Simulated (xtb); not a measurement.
# GFN1-xTB run of C2H10AsNSi (SMILES CN[SiH2][AsH]C)

What is the vertical singlet–triplet gap of C2H10AsNSi at GFN1-xTB? 

Program for the calculation: xtb 6.7.1.

16 further runs of the same task are left out: 16 set aside as unsound or not needed.

### 1 The molecule

The species is C2H10AsNSi (15 atoms), meant as a singlet with charge 0. As SMILES, `CN[SiH2][AsH]C`. Geometry: a GFN2-xTB relaxation, a rough one for these elements and not checked as a minimum. This is one conformer, not always the lowest.

Bond lengths: C1–N2 1.442 Å, N2–Si3 1.728 Å, Si3–As4 2.325 Å, As4–C5 1.976 Å, C1–H6 1.097 Å, C1–H7 1.094 Å, C1–H8 1.093 Å, N2–H9 1.009 Å, Si3–H10 1.472 Å, Si3–H11 1.481 Å, As4–H12 1.507 Å, C5–H13 1.091 Å, C5–H14 1.090 Å, C5–H15 1.088 Å. Some angles: C1–N2–Si3 123.0°, N2–Si3–As4 106.7°, Si3–As4–C5 96.7°, C1–N2–H9 111.1°, Si3–N2–H9 116.5°, N2–C1–H6 112.8°, N2–C1–H7 108.8°, N2–C1–H8 110.3°, N2–Si3–H10 102.0°, N2–Si3–H11 114.2°.

### 2 Energy and forces at GFN1-xTB

Input file mol.xyz:

```xyz
15

C     -1.04720000    -1.95594000     0.35899000
N      0.17505000    -1.33232000     0.80294000
Si     1.19863000    -0.41663000    -0.24496000
As    -0.18454000     1.02430000    -1.43532000
C     -0.40534000     2.36713000    -0.00263000
H     -0.88004000    -2.93146000    -0.11476000
H     -1.53139000    -1.30141000    -0.37128000
H     -1.72864000    -2.09539000     1.20189000
H      0.63432000    -1.89352000     1.50386000
H      2.13252000     0.20517000     0.70768000
H      2.02340000    -1.23914000    -1.16026000
H      0.99796000     1.70530000    -2.07525000
H     -0.86408000     3.27531000    -0.39562000
H     -1.06550000     1.96188000     0.76437000
H      0.54485000     2.62671000     0.46034000
```

Run with:

```
$ xtb mol.xyz --chrg 0 --uhf 0 --gfn 1 --json --grad --parallel 1 | tee mol.out
```

Log:

```text
* xtb version 6.7.1
   ID    Z sym.   atoms
    1    6 C      1, 5
    2    7 N      2
    3   14 Si     3
    4   33 As     4
    5    1 H      6-15

           -------------------------------------------------
          |                Calculation Setup                |
           -------------------------------------------------

          program call               : xtb mol.xyz --chrg 0 --uhf 0 --gfn 1 --json --grad --parallel 1
          coordinate file            : mol.xyz
          omp threads                :                     1

           -------------------------------------------------
          |                 G F N 1 - x T B                 |
           -------------------------------------------------

      * Hamiltonian:
        H0-scaling (s, p, d)           1.850000    2.250000    2.000000
        zeta-weighting                 0.000000
      * Dispersion:
        s8                             2.400000
        a1                             0.630000
        a2                             5.000000
        s9                             0.000000
      * Repulsion:
        kExp                           1.500000
        rExp                           1.000000
      * Coulomb:
        alpha                          2.000000
        third order                    atomic
        anisotropic                    false
      * Halogen bond correction:
        rad-scale                      1.300000
        damping                        0.440000

          ...................................................
          :                      SETUP                      :
          :.................................................:
          :  # basis functions                  52          :
          :  # atomic orbitals                  50          :
          :  # shells                           32          :
          :  # electrons                        32          :
          :  # halogen bonds                     0          :
          :  max. iterations                   250          :
          :  Hamiltonian                  GFN1-xTB          :
          :  restarted?                      false          :
          :  GBSA solvation                  false          :
          :  PC potential                    false          :
          :  electronic temp.          300.0000000     K    :
          :  accuracy                    1.0000000          :
          :  -> integral cutoff          0.2500000E+02      :
          :  -> integral neglect         0.1000000E-07      :
          :  -> SCF convergence          0.1000000E-05 Eh   :
          :  -> wf. convergence          0.2000000E-04 e    :
          :  Broyden damping             0.4000000          :
          :  net charge                          0          :
          :  unpaired electrons                  0          :
          ...................................................

 iter      E             dE          RMSdq      gap      omega  full diag
   1    -17.1472632 -0.171473E+02  0.653E+00    4.66       0.0  T
   2    -17.0876292  0.596340E-01  0.430E+00    4.36       1.0  T
   3    -16.3849848  0.702644E+00  0.457E+00    3.50       1.0  T
   4    -17.2297316 -0.844747E+00  0.479E-01    4.73       1.0  T
   5    -17.2329756 -0.324400E-02  0.104E-01    4.81       1.0  T
   6    -17.2331571 -0.181467E-03  0.441E-02    4.81       1.0  T
   7    -17.2331621 -0.504773E-05  0.248E-02    4.81       1.0  T
   8    -17.2331697 -0.752808E-05  0.445E-03    4.81       5.8  T
   9    -17.2331697 -0.839063E-07  0.172E-03    4.81      15.0  T
  10    -17.2331698 -0.763074E-07  0.382E-04    4.81      67.5  T
  11    -17.2331698 -0.434720E-08  0.406E-05    4.81     635.4  T
  12    -17.2331698  0.270717E-11  0.259E-05    4.81     995.3  T

   *** convergence criteria satisfied after 12 iterations ***

         #    Occupation            Energy/Eh            Energy/eV
      -------------------------------------------------------------
         1        2.0000           -0.7427788             -20.2120
       ...           ...                  ...                  ...
        10        2.0000           -0.5057556             -13.7623
        11        2.0000           -0.4692893             -12.7700
        12        2.0000           -0.4585562             -12.4779
        13        2.0000           -0.4520349             -12.3005
        14        2.0000           -0.4291928             -11.6789
        15        2.0000           -0.4006849             -10.9032
        16        2.0000           -0.3810990             -10.3702 (HOMO)
        17                         -0.2044453              -5.5632 (LUMO)
        18                         -0.1956770              -5.3246
        19                         -0.1675130              -4.5583
        20                         -0.1530731              -4.1653
        21                         -0.1194589              -3.2506
       ...                                ...                  ...
        50                          1.5624636              42.5168
      -------------------------------------------------------------
                  HL-Gap            0.1766537 Eh            4.8070 eV
             Fermi-level           -0.2927721 Eh           -7.9667 eV

 SCC (total)                   0 d,  0 h,  0 min,  0.015 sec
 SCC setup                      ...        0 min,  0.000 sec (  0.593%)
 Dispersion                     ...        0 min,  0.000 sec (  0.272%)
 classical contributions        ...        0 min,  0.000 sec (  0.144%)
 integral evaluation            ...        0 min,  0.004 sec ( 24.894%)
 iterations                     ...        0 min,  0.004 sec ( 27.554%)
 molecular gradient             ...        0 min,  0.007 sec ( 45.555%)
 printout                       ...        0 min,  0.000 sec (  0.929%)

         :::::::::::::::::::::::::::::::::::::::::::::::::::::
         ::                     SUMMARY                     ::
         :::::::::::::::::::::::::::::::::::::::::::::::::::::
         :: total energy             -17.064171388456 Eh    ::
         :: gradient norm              0.033383166627 Eh/a0 ::
         :: HOMO-LUMO gap              4.806992119344 eV    ::
         ::.................................................::
         :: SCC energy               -17.233169820359 Eh    ::
         :: -> electrostatic           0.019265052571 Eh    ::
         :: repulsion energy           0.175120182293 Eh    ::
         :: dispersion energy         -0.006121750391 Eh    ::
         :: halogen bond corr.         0.000000000000 Eh    ::
         :: add. restraining           0.000000000000 Eh    ::
         :: total charge              -0.000000000000 e     ::
         :::::::::::::::::::::::::::::::::::::::::::::::::::::

           -------------------------------------------------
          |                Property Printout                |
           -------------------------------------------------

    * Orbital Energies and Occupations

         #    Occupation            Energy/Eh            Energy/eV
      -------------------------------------------------------------
         1        2.0000           -0.7427788             -20.2120
       ...           ...                  ...                  ...
         4        2.0000           -0.6075370             -16.5319
         5        2.0000           -0.5863563             -15.9556
         6        2.0000           -0.5481166             -14.9150
         7        2.0000           -0.5316351             -14.4665
         8        2.0000           -0.5122253             -13.9384
         9        2.0000           -0.5088245             -13.8458
        10        2.0000           -0.5057556             -13.7623
        11        2.0000           -0.4692893             -12.7700
        12        2.0000           -0.4585562             -12.4779
        13        2.0000           -0.4520349             -12.3005
        14        2.0000           -0.4291928             -11.6789
        15        2.0000           -0.4006849             -10.9032
        16        2.0000           -0.3810990             -10.3702 (HOMO)
        17                         -0.2044453              -5.5632 (LUMO)
        18                         -0.1956770              -5.3246
        19                         -0.1675130              -4.5583
        20                         -0.1530731              -4.1653
        21                         -0.1194589              -3.2506
        22                         -0.1056980              -2.8762
        23                         -0.1012754              -2.7558
        24                         -0.0862892              -2.3480
        25                         -0.0848234              -2.3082
        26                         -0.0648357              -1.7643
        27                         -0.0599825              -1.6322
       ...                                ...                  ...
        50                          1.5624636              42.5168
      -------------------------------------------------------------
                  HL-Gap            0.1766537 Eh            4.8070 eV
             Fermi-level           -0.2927721 Eh           -7.9667 eV

  Mulliken/CM5 charges         n(s)   n(p)   n(d)
     1C     0.07351 -0.01106   0.975  2.951  0.000
     2N    -0.41898 -0.74723   1.443  3.976  0.000
     3Si    0.23868  0.06483   1.232  1.840  0.690
     4As    0.07144  0.01369   1.798  3.101  0.030
     5C    -0.13650 -0.27173   1.032  3.104  0.000
     6H     0.01458  0.07420   0.985  0.000  0.000
     7H     0.02094  0.08616   0.979  0.000  0.000
     8H     0.01562  0.07618   0.984  0.000  0.000
     9H     0.21045  0.40855   0.790  0.000  0.000
    10H    -0.07710  0.01076   1.077  0.000  0.000
    11H    -0.08453 -0.00036   1.085  0.000  0.000
    12H    -0.01770  0.04733   1.018  0.000  0.000
    13H     0.02520  0.07737   0.975  0.000  0.000
    14H     0.03155  0.08499   0.968  0.000  0.000
    15H     0.03284  0.08630   0.967  0.000  0.000

Wiberg/Mayer (AO) data.
largest (>0.10) Wiberg bond orders for each atom

 ---------------------------------------------------------------------------
     #   Z sym  total        # sym  WBO       # sym  WBO       # sym  WBO
 ---------------------------------------------------------------------------
     1   6 C    3.975 --     8 H    0.987     6 H    0.986     7 H    0.982
                             2 N    0.962
     2   7 N    3.241 --     3 Si   1.315     1 C    0.962     9 H    0.913
     3  14 Si   4.477 --     2 N    1.315     4 As   1.081    10 H    0.928
                            11 H    0.926
     4  33 As   3.054 --     3 Si   1.081     5 C    0.960    12 H    0.929
     5   6 C    3.993 --    13 H    0.988    15 H    0.986    14 H    0.986
                             4 As   0.960
     6   1 H    1.008 --     1 C    0.986
     7   1 H    1.014 --     1 C    0.982
     8   1 H    1.014 --     1 C    0.987
     9   1 H    0.961 --     2 N    0.913
    10   1 H    0.990 --     3 Si   0.928
    11   1 H    0.989 --     3 Si   0.926
    12   1 H    1.004 --     4 As   0.929
    13   1 H    1.008 --     5 C    0.988
    14   1 H    1.002 --     5 C    0.986
    15   1 H    1.001 --     5 C    0.986
 ---------------------------------------------------------------------------

Topologies differ in total number of bonds
Writing topology from bond orders to xtbtopo.mol

 dipole moment from electron density (au)
     X       Y       Z
  -0.1773  -0.3632   0.4661  total (Debye):    1.568

           -------------------------------------------------
          | TOTAL ENERGY              -17.064171388456 Eh   |
          | GRADIENT NORM               0.033383166627 Eh/α |
          | HOMO-LUMO GAP               4.806992119344 eV   |
           -------------------------------------------------

------------------------------------------------------------------------
------------------------------------------------------------------------
 total:
 * wall-time:     0 d,  0 h,  0 min,  0.022 sec
 *  cpu-time:     0 d,  0 h,  0 min,  0.022 sec
 * ratio c/w:     1.000 speedup
 SCF:
 * wall-time:     0 d,  0 h,  0 min,  0.015 sec
 *  cpu-time:     0 d,  0 h,  0 min,  0.015 sec
 * ratio c/w:     1.000 speedup
```

Standard error:

```text
normal termination of xtb
```

Run time: 0.038 s. Hardware: 1 thread of Intel Xeon Platinum 8488C (Sapphire Rapids), shared host.

(Part 1 of 2 ends here.)
